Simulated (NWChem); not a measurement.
```json
[
 {"": "A", "SMILES": "FC(Cl)Cl", "formula": "CHCl2F", "geometry optimised at": "PBE0/def2-SVP"},
 {"": "B", "SMILES": "C(O)CO", "formula": "C2H6O2", "geometry optimised at": "PBE0/def2-SVP"},
 {"": "C", "SMILES": "CC(F)(F)F", "formula": "C2H3F3", "geometry optimised at": "PBE0/def2-SVP"},
 {"": "D", "SMILES": "[F][Mg][F]", "formula": "MgF2", "geometry optimised at": "B3LYP/6-31G* (spherical d)"}
]
```

Task: Rank by dipole moment, lowest first, as NWChem gives it at B3LYP/6-311++G**. Flexible species stand in one conformer each, which need not be the lowest.

Result: D (0.00 D), A (1.36 D), C (2.43 D), B (2.77 D)
